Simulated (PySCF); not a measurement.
# C₄H₄BFO: core binding energies at several levels of theory

How much do the core binding energies of C₄H₄BFO (`Bc1ccc(F)o1`) depend on the level of theory, and what does each level cost?

Programs: PySCF 2.14.0, with density-fitted response routines of our own. Each step states its level of theory. These are calculated values for one molecule in the gas phase, unless marked as measured. Atoms count from 0, in the outputs and in this text.

## Step 1: The molecule as given

11 atoms, charge 0, multiplicity 1; geometry from: GFN2-xTB. The atoms were then displaced at random by about 0.01 Å, so the start is not that level's minimum.

Bonds of the start (Å): B0–C1 1.55, C1–C2 1.39, C2–C3 1.35, C3–C4 1.38, C4–F5 1.32, C4–O6 1.33, O6–C1 1.36, B0–H7 1.14, B0–H8 1.18, C2–H9 1.08, C3–H10 1.10.

## Step 2: Optimising the geometry at PBE0-D3(BJ)/def2-SVP

The job: settings as JSON, then the geometry in Å.

```
{"job": {"xc": "PBE0", "basis": "def2-SVP", "d3": "d3bj", "grid": 1, "shake": 0.01, "kind": "geom"}, "charge": 0, "multiplicity": 1}
B      2.138040    -0.318480    -0.097900
C      0.601720    -0.134660    -0.042610
C     -0.202920     0.976320     0.205300
C     -1.496360     0.583790     0.147260
C     -1.468390    -0.757980    -0.151980
F     -2.448450    -1.622170    -0.318610
O     -0.222440    -1.200620    -0.259320
H      2.596230    -1.331420    -0.341950
H      2.782860     0.649770     0.109570
H      0.177590     1.962220     0.431440
H     -2.419760     1.167390     0.303150
```

On the command line:

```console
$ OMP_NUM_THREADS=1 python probes_run.py task.json out
```

This one command runs all jobs of the session in turn.

Output:

```text
step   0  E = -354.05222001  max force = 0.069531
step   1  E = -354.05205598  max force = 0.020020
step   2  E = -354.05735428  max force = 0.011033
step   3  E = -354.05967597  max force = 0.007212
step   4  E = -354.05999265  max force = 0.007332
step   5  E = -354.06026398  max force = 0.002779
step   6  E = -354.06042339  max force = 0.001187
step   7  E = -354.06043972  max force = 0.000227
step   8  E = -354.06044335  max force = 0.000281
optimisation converged
```

Run time: 48 s. Hardware: 1 thread of Arm Neoverse V1, shared host; peak memory 0.5 GiB.

Along the way: (the energy doesn't fall at every step)

| step | energy from step 0 (eV) | largest force component (eV/Å) |
| --- | --- | --- |
| 0 | 0.0000 | 3.5754 |
| 1 | 0.0045 | 1.0295 |
| 2 | -0.1397 | 0.5673 |
| 3 | -0.2029 | 0.3709 |
| 4 | -0.2115 | 0.3770 |
| 5 | -0.2189 | 0.1429 |
| 6 | -0.2232 | 0.0610 |
| 7 | -0.2237 | 0.0117 |
| 8 | -0.2238 | 0.0144 |

Distances of close pairs at the start and the end, largest changes first:

| bond | before (Å) | after (Å) | change (Å) |
| --- | --- | --- | --- |
| B0–H7 | 1.138 | 1.206 | +0.068 |
| C2–C3 | 1.353 | 1.412 | +0.059 |
| B0–C1 | 1.548 | 1.508 | -0.040 |
| C1–O6 | 1.365 | 1.394 | +0.029 |
| B0–H8 | 1.182 | 1.208 | +0.026 |
| C4–O6 | 1.327 | 1.307 | -0.019 |
| C4–F5 | 1.317 | 1.299 | -0.018 |
| C3–H10 | 1.103 | 1.086 | -0.017 |

The next job starts from the end point, and lists it.

| at the end point | value |
| --- | --- |
| point group (found at 0.08 Å tolerance) | Cs |
| rotational constants (GHz, main isotopes) | 6.699, 2.246, 1.682 |
| dipole moment (D) | 2.23 |

## Step 3: X-ray photoelectron lines: SCAN, X2C

The job: settings as JSON, then the geometry in Å.

```
{"job": {"kind": "xps"}, "charge": 0, "multiplicity": 1}
B      1.834939     0.113399    -1.081007
C      0.537473    -0.007058    -0.322286
C     -0.150727     0.876169     0.495885
C     -1.336051     0.249939     0.940303
C     -1.284390    -0.989301     0.352939
F     -2.118212    -1.983731     0.415740
O     -0.220229    -1.175430    -0.383289
H      2.247458    -0.793740    -1.760230
H      2.446820     1.150427    -0.987755
H      0.190285     1.881456     0.738525
H     -2.120348     0.628745     1.589304
```

Method: delta-SCF UKS SCAN, pcX-2 on the ionised atom, pcseg-1 elsewhere, spin-free X2C.

Output:

```text
ground state, core basis on atom 0 (B), 149 functions
  cycle   1  E = -354.61855761  |g| = 6.10e-01
  cycle   2  E = -354.42324170  |g| = 1.10e+00
  cycle   3  E = -354.69608699  |g| = 2.02e-01
  cycle   4  E = -354.70495097  |g| = 8.12e-02
  cycle   5  E = -354.70641793  |g| = 3.16e-02
  cycle   6  E = -354.70667696  |g| = 1.32e-02
  cycle   7  E = -354.70671532  |g| = 4.15e-03
  cycle   8  E = -354.70671687  |g| = 6.60e-04
  cycle   9  E = -354.70671772  |g| = 4.68e-04
  E(ground) = -354.71554817 Eh
hole in B 1s of atom 0
  cycle   1  E = -347.10498186  |g| = 1.16e+00
  cycle   2  E = -345.60679478  |g| = 1.83e+00
  cycle   3  E = -347.24594824  |g| = 6.45e-01
  cycle   4  E = -347.44022265  |g| = 3.98e-01
  cycle   5  E = -347.53080075  |g| = 1.34e-01
  cycle   6  E = -347.53899096  |g| = 5.11e-02
  cycle   7  E = -347.54103727  |g| = 3.59e-02
  cycle   8  E = -347.54206942  |g| = 2.02e-02
  cycle   9  E = -347.54300093  |g| = 1.45e-02
  cycle  10  E = -347.54340555  |g| = 1.19e-02
  cycle  11  E = -347.54356686  |g| = 5.10e-03
  cycle  12  E = -347.54358363  |g| = 3.71e-03
  cycle  13  E = -347.54359155  |g| = 2.01e-03
  cycle  14  E = -347.54359578  |g| = 1.03e-03
  cycle  15  E = -347.54359778  |g| = 9.28e-04
  cycle  16  E = -347.54360013  |g| = 6.67e-04
  cycle  17  E = -347.54360186  |g| = 3.64e-04
  E(ion) = -347.55256195 Eh   <S^2> = 1.1198   hole on atom = 1.000   binding energy = 194.915 eV
ground state, core basis on atom 1 (C), 149 functions
  cycle   1  E = -354.71911433  |g| = 5.94e-02
  cycle   2  E = -354.71889209  |g| = 3.37e-02
  cycle   3  E = -354.71864029  |g| = 4.42e-02
  cycle   4  E = -354.71920518  |g| = 9.40e-03
  cycle   5  E = -354.71922598  |g| = 1.61e-03
  cycle   6  E = -354.71922671  |g| = 5.28e-04
  cycle   7  E = -354.71922644  |g| = 8.44e-05
  E(ground) = -354.72735124 Eh
hole in C 1s of atom 1
  cycle   1  E = -343.42398253  |g| = 1.52e+00
  cycle   2  E = -342.00944646  |g| = 2.27e+00
  cycle   3  E = -343.87022935  |g| = 5.31e-01
  cycle   4  E = -343.90965058  |g| = 4.32e-01
  cycle   5  E = -344.00160782  |g| = 9.50e-02
  cycle   6  E = -344.00539838  |g| = 2.57e-02
  cycle   7  E = -344.00558497  |g| = 1.98e-02
  cycle   8  E = -344.00575148  |g| = 5.70e-03
  cycle   9  E = -344.00576926  |g| = 2.03e-03
  cycle  10  E = -344.00577505  |g| = 1.13e-03
  cycle  11  E = -344.00577791  |g| = 7.63e-04
  cycle  12  E = -344.00578039  |g| = 6.41e-04
  cycle  13  E = -344.00578090  |g| = 2.65e-04
  E(ion) = -344.01282771 Eh   <S^2> = 0.7742   hole on atom = 1.000   binding energy = 291.557 eV
ground state, core basis on atom 2 (C), 149 functions
  cycle   1  E = -354.71726291  |g| = 6.05e-02
  cycle   2  E = -354.71699845  |g| = 4.04e-02
  cycle   3  E = -354.71702361  |g| = 3.76e-02
  cycle   4  E = -354.71736780  |g| = 1.29e-02
  cycle   5  E = -354.71741125  |g| = 1.08e-03
  cycle   6  E = -354.71741101  |g| = 4.77e-04
  E(ground) = -354.72541786 Eh
hole in C 1s of atom 2
  cycle   1  E = -343.43291143  |g| = 1.51e+00
  cycle   2  E = -342.44919963  |g| = 2.02e+00
  cycle   3  E = -343.85173900  |g| = 5.99e-01
  cycle   4  E = -343.91988298  |g| = 4.63e-01
  cycle   5  E = -344.00828395  |g| = 1.25e-01
  cycle   6  E = -344.01254789  |g| = 7.33e-02
  cycle   7  E = -344.01524242  |g| = 2.76e-02
  cycle   8  E = -344.01565060  |g| = 1.11e-02
  cycle   9  E = -344.01572655  |g| = 5.10e-03
  cycle  10  E = -344.01575693  |g| = 2.96e-03
  cycle  11  E = -344.01578405  |g| = 1.67e-03
  cycle  12  E = -344.01579339  |g| = 1.06e-03
  cycle  13  E = -344.01579498  |g| = 6.51e-04
  cycle  14  E = -344.01579584  |g| = 2.17e-04
  E(ion) = -344.02305162 Eh   <S^2> = 0.7969   hole on atom = 1.000   binding energy = 291.226 eV
ground state, core basis on atom 3 (C), 149 functions
  cycle   1  E = -354.71805658  |g| = 6.01e-02
  cycle   2  E = -354.71780521  |g| = 3.93e-02
  cycle   3  E = -354.71787674  |g| = 3.47e-02
  cycle   4  E = -354.71816311  |g| = 1.08e-02
  cycle   5  E = -354.71819659  |g| = 8.48e-04
  cycle   6  E = -354.71819494  |g| = 4.31e-04
  E(ground) = -354.72654774 Eh
hole in C 1s of atom 3
  cycle   1  E = -343.44113517  |g| = 1.52e+00
  cycle   2  E = -342.44474810  |g| = 2.03e+00
  cycle   3  E = -343.81891163  |g| = 6.47e-01
  cycle   4  E = -343.90983236  |g| = 4.76e-01
  cycle   5  E = -344.01282848  |g| = 1.32e-01
  cycle   6  E = -344.01834386  |g| = 5.55e-02
  cycle   7  E = -344.01934978  |g| = 1.40e-02
  cycle   8  E = -344.01944304  |g| = 6.24e-03
  cycle   9  E = -344.01947009  |g| = 2.96e-03
  cycle  10  E = -344.01948032  |g| = 2.21e-03
  cycle  11  E = -344.01948850  |g| = 1.06e-03
  cycle  12  E = -344.01949138  |g| = 6.44e-04
  cycle  13  E = -344.01949430  |g| = 4.28e-04
  E(ion) = -344.02767150 Eh   <S^2> = 0.7763   hole on atom = 1.000   binding energy = 291.131 eV
ground state, core basis on atom 4 (C), 149 functions
  cycle   1  E = -354.72459509  |g| = 6.01e-02
  cycle   2  E = -354.72436024  |g| = 3.68e-02
  cycle   3  E = -354.72423619  |g| = 4.22e-02
  cycle   4  E = -354.72469141  |g| = 1.00e-02
  cycle   5  E = -354.72471560  |g| = 1.21e-03
  cycle   6  E = -354.72471444  |g| = 6.68e-04
  cycle   7  E = -354.72471547  |g| = 1.01e-04
  E(ground) = -354.73311800 Eh
hole in C 1s of atom 4
  cycle   1  E = -343.31083417  |g| = 1.52e+00
  cycle   2  E = -337.92116738  |g| = 3.36e+00
  cycle   3  E = -342.49129179  |g| = 1.60e+00
  cycle   4  E = -343.80831740  |g| = 4.93e-01
  cycle   5  E = -343.86148517  |g| = 2.73e-01
  cycle   6  E = -343.88371402  |g| = 1.62e-01
  cycle   7  E = -343.89339963  |g| = 4.87e-02
  cycle   8  E = -343.89429852  |g| = 2.56e-02
  cycle   9  E = -343.89469493  |g| = 7.61e-03
  cycle  10  E = -343.89479794  |g| = 5.29e-03
  cycle  11  E = -343.89489311  |g| = 4.19e-03
  cycle  12  E = -343.89495294  |g| = 2.47e-03
  cycle  13  E = -343.89496980  |g| = 1.44e-03
  cycle  14  E = -343.89497399  |g| = 8.52e-04
  cycle  15  E = -343.89497481  |g| = 4.29e-04
  E(ion) = -343.90321475 Eh   <S^2> = 0.8253   hole on atom = 1.000   binding energy = 294.697 eV
ground state, core basis on atom 5 (F), 149 functions
  cycle   1  E = -354.76025619  |g| = 1.19e-01
  cycle   2  E = -354.75946252  |g| = 8.09e-02
  cycle   3  E = -354.75960854  |g| = 7.41e-02
  cycle   4  E = -354.76052436  |g| = 1.06e-02
  cycle   5  E = -354.76055541  |g| = 1.35e-03
  cycle   6  E = -354.76055328  |g| = 7.13e-04
  cycle   7  E = -354.76055392  |g| = 1.57e-04
  E(ground) = -354.77036254 Eh
hole in F 1s of atom 5
  cycle   1  E = -328.33790241  |g| = 2.58e+00
  cycle   2  E = -325.69332321  |g| = 2.81e+00
  cycle   3  E = -326.94652338  |g| = 1.71e+00
  cycle   4  E = -329.10305398  |g| = 5.23e-01
  cycle   5  E = -329.15887204  |g| = 3.72e-01
  cycle   6  E = -329.21737971  |g| = 2.05e-01
  cycle   7  E = -329.23641020  |g| = 6.62e-02
  cycle   8  E = -329.23817709  |g| = 8.47e-03
  cycle   9  E = -329.23819540  |g| = 5.64e-03
  cycle  10  E = -329.23821099  |g| = 1.81e-03
  cycle  11  E = -329.23821308  |g| = 5.19e-04
  cycle  12  E = -329.23821364  |g| = 3.31e-04
  E(ion) = -329.25352058 Eh   <S^2> = 0.7568   hole on atom = 1.000   binding energy = 694.349 eV
ground state, core basis on atom 6 (O), 149 functions
  cycle   1  E = -354.74269528  |g| = 1.39e-01
  cycle   2  E = -354.73739789  |g| = 2.05e-01
  cycle   3  E = -354.74400932  |g| = 4.81e-02
  cycle   4  E = -354.74415618  |g| = 3.70e-02
  cycle   5  E = -354.74446270  |g| = 2.98e-03
  cycle   6  E = -354.74446506  |g| = 1.09e-03
  cycle   7  E = -354.74446625  |g| = 2.71e-04
  E(ground) = -354.75071270 Eh
hole in O 1s of atom 6
  cycle   1  E = -334.04582958  |g| = 2.23e+00
  cycle   2  E = -332.91801493  |g| = 2.56e+00
  cycle   3  E = -334.56473455  |g| = 8.01e-01
  cycle   4  E = -334.68737566  |g| = 5.82e-01
  cycle   5  E = -334.86877558  |g| = 1.28e-01
  cycle   6  E = -334.87388779  |g| = 8.25e-02
  cycle   7  E = -334.87635095  |g| = 1.71e-02
  cycle   8  E = -334.87643574  |g| = 1.10e-02
  cycle   9  E = -334.87650087  |g| = 4.01e-03
  cycle  10  E = -334.87650838  |g| = 1.26e-03
  cycle  11  E = -334.87651018  |g| = 5.20e-04
  cycle  12  E = -334.87650980  |g| = 3.27e-04
  E(ion) = -334.88329661 Eh   <S^2> = 0.7628   hole on atom = 1.000   binding energy = 540.620 eV
```

It took 54 s on 1 thread of Arm Neoverse V1, shared host; peak memory 0.51 GiB.

Binding energies by hole, beside the orbital energy of the ground state; the difference holds orbital relaxation and, for a density functional, its self-interaction error:

| hole | stands for | environment | ΔSCF (eV) | −ε (eV) | ⟨S²⟩ |
| --- | --- | --- | --- | --- | --- |
| B1s on B0 | B0 | boron bonded to C, 2 H | 194.91 (doubtful) | 179.9 | 1.120 |
| C1s on C1 | C1 | substituted aromatic carbon next to the ring oxygen | 291.56 | 275.0 | 0.774 |
| C1s on C2 | C2 | aromatic CH | 291.23 | 274.7 | 0.797 |
| C1s on C3 | C3 | aromatic CH | 291.13 | 274.5 | 0.776 |
| C1s on C4 | C4 | aromatic carbon bearing fluorine | 294.70 | 278.2 | 0.825 |
| F1s on F5 | F5 | aryl fluorine | 694.35 | 668.6 | 0.757 |
| O1s on O6 | O6 | aromatic ring oxygen | 540.62 | 519.2 | 0.763 |

Doubtful: the ion did not converge, its hole moved, or its ⟨S²⟩ is well above 0.75.

## Step 4: Core-electron binding energies: B3LYP, X2C

Same as in step 3 but for these lines:

```diff
@@ -1,2 +1,2 @@
-{"job": {"kind": "xps"}, "charge": 0, "multiplicity": 1}
+{"job": {"kind": "xps", "xc": "B3LYP"}, "charge": 0, "multiplicity": 1}
 B      1.834939     0.113399    -1.081007
```

Method: delta-SCF UKS B3LYP, pcX-2 on the ionised atom, pcseg-1 elsewhere, spin-free X2C.

Output:

```text
ground state, core basis on atom 0 (B), 149 functions
  cycle   1  E = -354.76447464  |g| = 6.40e-01
  cycle   2  E = -354.61342219  |g| = 1.08e+00
  cycle   3  E = -354.85347214  |g| = 1.28e-01
  cycle   4  E = -354.85621241  |g| = 7.06e-02
  cycle   5  E = -354.85732716  |g| = 1.89e-02
  cycle   6  E = -354.85741521  |g| = 6.73e-03
  cycle   7  E = -354.85742331  |g| = 2.02e-03
  cycle   8  E = -354.85742511  |g| = 2.60e-04
  E(ground) = -354.85698039 Eh
hole in B 1s of atom 0
  cycle   1  E = -347.24074016  |g| = 1.16e+00
  cycle   2  E = -345.94662583  |g| = 1.75e+00
  cycle   3  E = -347.45661005  |g| = 5.68e-01
  cycle   4  E = -347.62311837  |g| = 3.06e-01
  cycle   5  E = -347.67182729  |g| = 1.07e-01
  cycle   6  E = -347.67698219  |g| = 2.91e-02
  cycle   7  E = -347.67762182  |g| = 1.28e-02
  cycle   8  E = -347.67784673  |g| = 7.69e-03
  cycle   9  E = -347.67803083  |g| = 5.54e-03
  cycle  10  E = -347.67835119  |g| = 4.34e-03
  cycle  11  E = -347.67838361  |g| = 1.89e-03
  cycle  12  E = -347.67838577  |g| = 8.74e-04
  cycle  13  E = -347.67838615  |g| = 2.97e-04
  E(ion) = -347.67791608 Eh   <S^2> = 0.9010   hole on atom = 1.000   binding energy = 195.352 eV
ground state, core basis on atom 1 (C), 149 functions
  cycle   1  E = -354.86743134  |g| = 4.64e-02
  cycle   2  E = -354.86727648  |g| = 3.44e-02
  cycle   3  E = -354.86744493  |g| = 2.19e-02
  cycle   4  E = -354.86755836  |g| = 5.66e-03
  cycle   5  E = -354.86756642  |g| = 1.15e-03
  cycle   6  E = -354.86756663  |g| = 2.93e-04
  E(ground) = -354.86718241 Eh
hole in C 1s of atom 1
  cycle   1  E = -343.57732685  |g| = 1.52e+00
  cycle   2  E = -342.52974363  |g| = 2.10e+00
  cycle   3  E = -344.07145771  |g| = 4.10e-01
  cycle   4  E = -344.11070425  |g| = 2.82e-01
  cycle   5  E = -344.14950662  |g| = 6.46e-02
  cycle   6  E = -344.15128396  |g| = 2.05e-02
  cycle   7  E = -344.15145331  |g| = 8.26e-03
  cycle   8  E = -344.15147855  |g| = 2.73e-03
  cycle   9  E = -344.15148346  |g| = 7.58e-04
  cycle  10  E = -344.15148455  |g| = 4.34e-04
  E(ion) = -344.15109665 Eh   <S^2> = 0.7629   hole on atom = 1.000   binding energy = 291.600 eV
ground state, core basis on atom 2 (C), 149 functions
  cycle   1  E = -354.86576308  |g| = 4.58e-02
  cycle   2  E = -354.86554756  |g| = 3.59e-02
  cycle   3  E = -354.86569137  |g| = 2.64e-02
  cycle   4  E = -354.86586131  |g| = 5.78e-03
  cycle   5  E = -354.86586801  |g| = 5.83e-04
  cycle   6  E = -354.86586783  |g| = 1.52e-04
  E(ground) = -354.86548881 Eh
hole in C 1s of atom 2
  cycle   1  E = -343.58654536  |g| = 1.52e+00
  cycle   2  E = -342.80437716  |g| = 1.93e+00
  cycle   3  E = -344.06764576  |g| = 4.59e-01
  cycle   4  E = -344.10782438  |g| = 3.51e-01
  cycle   5  E = -344.15820738  |g| = 6.89e-02
  cycle   6  E = -344.15998933  |g| = 2.28e-02
  cycle   7  E = -344.16020515  |g| = 1.00e-02
  cycle   8  E = -344.16026163  |g| = 3.62e-03
  cycle   9  E = -344.16027308  |g| = 1.76e-03
  cycle  10  E = -344.16027793  |g| = 1.04e-03
  cycle  11  E = -344.16028051  |g| = 3.76e-04
  E(ion) = -344.15996552 Eh   <S^2> = 0.7679   hole on atom = 1.000   binding energy = 291.312 eV
ground state, core basis on atom 3 (C), 149 functions
  cycle   1  E = -354.86647231  |g| = 4.40e-02
  cycle   2  E = -354.86640558  |g| = 2.38e-02
  cycle   3  E = -354.86645209  |g| = 1.91e-02
  cycle   4  E = -354.86654042  |g| = 3.32e-03
  cycle   5  E = -354.86654339  |g| = 5.12e-04
  cycle   6  E = -354.86654354  |g| = 1.76e-04
  E(ground) = -354.86618273 Eh
hole in C 1s of atom 3
  cycle   1  E = -343.59495972  |g| = 1.52e+00
  cycle   2  E = -342.83784047  |g| = 1.91e+00
  cycle   3  E = -344.05359669  |g| = 4.96e-01
  cycle   4  E = -344.10422078  |g| = 3.66e-01
  cycle   5  E = -344.16259076  |g| = 7.58e-02
  cycle   6  E = -344.16455388  |g| = 2.64e-02
  cycle   7  E = -344.16478257  |g| = 6.80e-03
  cycle   8  E = -344.16480422  |g| = 2.12e-03
  cycle   9  E = -344.16480778  |g| = 9.13e-04
  cycle  10  E = -344.16481006  |g| = 6.98e-04
  cycle  11  E = -344.16480995  |g| = 2.10e-04
  E(ion) = -344.16453090 Eh   <S^2> = 0.7624   hole on atom = 1.000   binding energy = 291.207 eV
ground state, core basis on atom 4 (C), 149 functions
  cycle   1  E = -354.87269189  |g| = 5.33e-02
  cycle   2  E = -354.87226454  |g| = 5.61e-02
  cycle   3  E = -354.87287919  |g| = 1.77e-02
  cycle   4  E = -354.87294614  |g| = 5.97e-03
  cycle   5  E = -354.87295573  |g| = 5.14e-04
  cycle   6  E = -354.87295573  |g| = 3.58e-04
  E(ground) = -354.87271054 Eh
hole in C 1s of atom 4
  cycle   1  E = -343.46398225  |g| = 1.52e+00
  cycle   2  E = -338.81338294  |g| = 3.18e+00
  cycle   3  E = -343.31026147  |g| = 1.18e+00
  cycle   4  E = -343.97444780  |g| = 4.35e-01
  cycle   5  E = -344.02700665  |g| = 1.79e-01
  cycle   6  E = -344.03787793  |g| = 9.06e-02
  cycle   7  E = -344.04083891  |g| = 2.68e-02
  cycle   8  E = -344.04109004  |g| = 1.11e-02
  cycle   9  E = -344.04115767  |g| = 4.26e-03
  cycle  10  E = -344.04117336  |g| = 1.47e-03
  cycle  11  E = -344.04117957  |g| = 1.16e-03
  cycle  12  E = -344.04118267  |g| = 4.97e-04
  E(ion) = -344.04091318 Eh   <S^2> = 0.7744   hole on atom = 1.000   binding energy = 294.748 eV
ground state, core basis on atom 5 (F), 149 functions
  cycle   1  E = -354.91436376  |g| = 8.59e-02
  cycle   2  E = -354.91403463  |g| = 6.28e-02
  cycle   3  E = -354.91438658  |g| = 3.83e-02
  cycle   4  E = -354.91459260  |g| = 2.59e-03
  cycle   5  E = -354.91459219  |g| = 1.04e-03
  cycle   6  E = -354.91459407  |g| = 2.19e-04
  E(ground) = -354.91429854 Eh
hole in F 1s of atom 5
  cycle   1  E = -328.50527695  |g| = 2.60e+00
  cycle   2  E = -326.40814250  |g| = 2.79e+00
  cycle   3  E = -327.84631359  |g| = 1.46e+00
  cycle   4  E = -329.29835932  |g| = 4.74e-01
  cycle   5  E = -329.37971289  |g| = 2.48e-01
  cycle   6  E = -329.40201656  |g| = 1.36e-01
  cycle   7  E = -329.41031267  |g| = 4.31e-02
  cycle   8  E = -329.41107064  |g| = 6.75e-03
  cycle   9  E = -329.41108735  |g| = 2.61e-03
  cycle  10  E = -329.41109063  |g| = 9.24e-04
  cycle  11  E = -329.41109077  |g| = 2.53e-04
  E(ion) = -329.41079929 Eh   <S^2> = 0.7546   hole on atom = 1.000   binding energy = 693.986 eV
ground state, core basis on atom 6 (O), 149 functions
  cycle   1  E = -354.89105376  |g| = 9.18e-02
  cycle   2  E = -354.88968993  |g| = 1.13e-01
  cycle   3  E = -354.89165112  |g| = 2.66e-02
  cycle   4  E = -354.89172853  |g| = 1.53e-02
  cycle   5  E = -354.89177537  |g| = 9.66e-04
  cycle   6  E = -354.89177587  |g| = 3.91e-04
  E(ground) = -354.89162523 Eh
hole in O 1s of atom 6
  cycle   1  E = -334.20777179  |g| = 2.24e+00
  cycle   2  E = -333.41454546  |g| = 2.43e+00
  cycle   3  E = -334.87169537  |g| = 5.99e-01
  cycle   4  E = -334.92919609  |g| = 4.48e-01
  cycle   5  E = -335.03155983  |g| = 6.74e-02
  cycle   6  E = -335.03294230  |g| = 3.75e-02
  cycle   7  E = -335.03343592  |g| = 6.18e-03
  cycle   8  E = -335.03345144  |g| = 2.30e-03
  cycle   9  E = -335.03345342  |g| = 9.64e-04
  cycle  10  E = -335.03345457  |g| = 2.65e-04
  E(ion) = -335.03318675 Eh   <S^2> = 0.7573   hole on atom = 1.000   binding energy = 540.376 eV
```

It took 59 s on 1 thread of Arm Neoverse V1, shared host; peak memory 0.6 GiB.

The holes in one table. −ε is the ground-state orbital energy:

| hole | stands for | environment | ΔSCF (eV) | −ε (eV) | ⟨S²⟩ |
| --- | --- | --- | --- | --- | --- |
| B1s on B0 | B0 | boron bonded to C, 2 H | 195.35 (doubtful) | 183.6 | 0.901 |
| C1s on C1 | C1 | substituted aromatic carbon next to the ring oxygen | 291.60 | 278.3 | 0.763 |
| C1s on C2 | C2 | aromatic CH | 291.31 | 278.0 | 0.768 |
| C1s on C3 | C3 | aromatic CH | 291.21 | 277.8 | 0.762 |
| C1s on C4 | C4 | aromatic carbon bearing fluorine | 294.75 | 281.6 | 0.774 |
| F1s on F5 | F5 | aryl fluorine | 693.99 | 673.9 | 0.755 |
| O1s on O6 | O6 | aromatic ring oxygen | 540.38 | 523.4 | 0.757 |

Doubtful: the ion did not converge, its hole moved, or its ⟨S²⟩ is well above 0.75.

(Part 1 of 4 ends here.)
